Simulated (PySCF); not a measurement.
# BeF2 (SMILES [F][Be][F]): levels of theory compared

Aim: a comparison of 6 runs (B3LYP/STO-3G, r2SCAN/STO-3G, MP2/STO-3G, UMP2/STO-3G, CCSDT/STO-3G, NEVPT2(2,2)/STO-3G) of BeF2. 

The results are computed with PySCF 2.14.0.

2 further runs of the same task are left out: 2 set aside as unsound or not needed.

## (1) The system as given

The species is BeF2 (3 atoms), meant as a singlet with charge 0. As SMILES, `[F][Be][F]`. The Be1–F2 distance was set to 2.054 Å, away from the relaxed value.

Bond lengths: Be1–F3 1.369 Å.

## (2) The energy at B3LYP/STO-3G (run 1)

File run.py:

```python
from pyscf import gto, dft

mol = gto.M(
    atom=[
    ('Be', (0.003210, 0.007300, -0.684684)),
    ('F', (-0.015000, -0.019520, 1.368760)),
    ('F', (0.023930, 0.030090, -2.053004)),
],
    basis='sto-3g',
    max_memory=1860,
    verbose=3,
    charge=0,
)

ks = dft.RKS(mol, xc='b3lyp')
ks.conv_tol = 1e-10
ks.grids.level = 5
ks.kernel()
if not ks.converged:
    ks = ks.newton().run(ks.mo_coeff, ks.mo_occ)

e_tot = ks.e_tot
print(f'total energy: {e_tot:.8f} hartree')
```

On the command line:

```sh
$ OMP_NUM_THREADS=1 python run.py
```

The program printed:

```text
converged SCF energy = -211.347512594192
total energy: -211.34751259 hartree
```

Wall time 2.2 s (1 thread of Arm Neoverse V1, shared host); peak memory 0.17 GiB.

## (3) A single-point energy at r2SCAN/STO-3G (run 2)

File calc.py:

```python
from pyscf import gto, dft

molecule = gto.Mole()
molecule.atom = 'Be 0.003210 0.007300 -0.684684; F -0.015000 -0.019520 1.368760; F 0.023930 0.030090 -2.053004'
molecule.spin = 0
molecule.max_memory = 1860
molecule.basis = 'sto-3g'
molecule.verbose = 4
molecule.charge = 0
molecule.build()

mf = dft.RKS(molecule, xc='r2scan')
mf.grids.level = 5
mf.conv_tol = 1e-10
mf.kernel()
if not mf.converged:
    mf = mf.newton().run(mf.mo_coeff, mf.mo_occ)

etot = mf.e_tot
print('E(%s) = %.9f' % ('R2SCAN', etot))
```

On the command line:

```sh
$ OMP_NUM_THREADS=1 python calc.py
```

The program printed:

```text
PySCF version 2.14.0

[... 76 lines left out ...]
converged SCF energy = -211.296237083924
E(R2SCAN) = -211.296237084
```

Wall time 2.9 s (1 thread of Arm Neoverse V1, shared host); peak memory 0.18 GiB.

## (4) A single-point energy at MP2/STO-3G (run 3)

File job.py:

```python
from pyscf import gto, scf, mp

mol = gto.Mole()
mol.atom = '''
Be     0.006066     0.013795    -1.293865
F     -0.028346    -0.036887     2.586582
F      0.045221     0.056862    -3.879615
'''
mol.spin = 0
mol.basis = 'sto-3g'
mol.verbose = 3
mol.unit = 'bohr'
mol.max_memory = 1860
mol.build()

mf = scf.RHF(mol)
mf.conv_tol = 1e-10
mf.kernel()
if not mf.converged:
    mf = mf.newton().run(mf.mo_coeff, mf.mo_occ)

pt = mp.MP2(mf, frozen=2).run()
energy = pt.e_tot
print('E = %.10f Eh' % energy)
```

On the command line:

```sh
$ OMP_NUM_THREADS=1 python job.py
```

The program printed:

```text
converged SCF energy = -210.493485806912
E(RMP2) = -210.586241123589  E_corr = -0.0927553166775925
E(SCS-RMP2) = -210.590332262619  E_corr = -0.0968464557074646
E = -210.5862411236 Eh
```

It took 0.78 s on 1 thread of Arm Neoverse V1, shared host; peak memory 0.12 GiB.

Runs 4 to 5 aren't shown in full; the table further down has their settings and results.

## (5) A single-point energy at NEVPT2(2,2)/STO-3G (run 6)

File input.py:

```python
import numpy
from pyscf import gto, scf, mp, mcscf, mrpt

mol = gto.M(
    atom='''
Be       0.003210       0.007300      -0.684684
F       -0.015000      -0.019520       1.368760
F        0.023930       0.030090      -2.053004
''',
    spin=0,
    verbose=3,
    basis='sto-3g',
    max_memory=1860,
)

hf = mol.RHF()
hf.conv_tol = 1e-10
hf.kernel()
if not hf.converged:
    hf = hf.newton().run(hf.mo_coeff, hf.mo_occ)

pt = mp.MP2(scf.addons.convert_to_uhf(hf)).run()
noons, natorbs = mcscf.addons.make_natural_orbitals(pt)
print('natural occupations', numpy.round(noons[:40], 4))
cas = mcscf.CASSCF(hf, 2, 2)
cas.fix_spin_(ss=0.0)
cas.natorb = True
cas.kernel(natorbs)
e_pt2 = mrpt.NEVPT(cas).kernel()
etot = cas.e_tot + e_pt2
print(f'total energy: {etot:.8f} hartree')
```

On the command line:

```sh
$ OMP_NUM_THREADS=1 python input.py
```

The program printed:

```text
converged SCF energy = -210.49348583325
E(UMP2) = -210.586299796802  E_corr = -0.0928139635521357
E(SCS-UMP2) = -210.590394217583  E_corr = -0.0969083843327129
natural occupations [2.     2.     1.9999 1.9994 1.9987 1.9956 1.9956 1.9851 1.982  1.982
 1.938  0.0652 0.0225 0.0225 0.0135]
CASSCF energy = -210.556215189391
CASCI E = -210.556215189391  E(CI) = -1.35424237095191  S^2 = 0.0000000
Sr    (-1)',   E = -0.00000000000237
Si    (+1)',   E = -0.00000000000822
Sijrs (0)  ,   E = -0.04287015414963
Sijr  (+1) ,   E = -0.00240699591385
Srsi  (-1) ,   E = -0.00130336165480
Srs   (-2) ,   E = -0.00015580900390
Sij   (+2) ,   E = -0.00080514565638
Sir   (0)' ,   E = -0.00449271252500
Nevpt2 Energy = -0.052034178914140
total energy: -210.60824937 hartree
```

Wall time 0.87 s (1 thread of Arm Neoverse V1, shared host); peak memory 0.12 GiB.

## (6) All runs side by side

| run | level | integration grid | frozen core orbitals | energy (Eh) | dipole moment (D) of the reference | HOMO energy (eV) | LUMO energy (eV) | wall time |
| --- | --- | --- | --- | --- | --- | --- | --- | --- |
| 1 | B3LYP/STO-3G | 5 | – | -211.347513 | 1.28 | -4.11 | 1.41 | 2.2 s |
| 2 | r2SCAN/STO-3G | 5 | – | -211.296237 | 1.23 | -2.79 | 0.70 | 2.9 s |
| 3 | MP2/STO-3G | – | 2 | -210.586241 | 1.26 | -9.28 | 6.03 | 0.78 s |
| 4 | UMP2/STO-3G | – | 2 | -210.573141 | 0.27 | -7.98 | 6.07 | 0.91 s |
| 5 | CCSDT/STO-3G | – | 2 | -210.626402 | 1.26 | -9.28 | 6.03 | 2 s |
| 6 | NEVPT2(2,2)/STO-3G | – | – | -210.608249 | 1.26 | -9.28 | 6.03 | 0.87 s |

## (7) What came out

```
                                    quantity          value
                         run 6: total energy  -210.60825 Eh
 run 6: dipole moment (Hartree–Fock density)         1.26 D
  run 6: HOMO energy (Hartree–Fock orbitals)       -9.28 eV
  run 6: LUMO energy (Hartree–Fock orbitals)        6.03 eV
run 6: HOMO–LUMO gap (Hartree–Fock orbitals)       15.32 eV
```

Totals of different functionals can't be ranked against each other. In runs 1, 2, 3, 4, 5, 6 the basis is minimal, so the values are rough. Spin contamination of the reference: run 4 ⟨S²⟩ = 0.56. All runs together took 9.7 s, the longest 2.9 s.
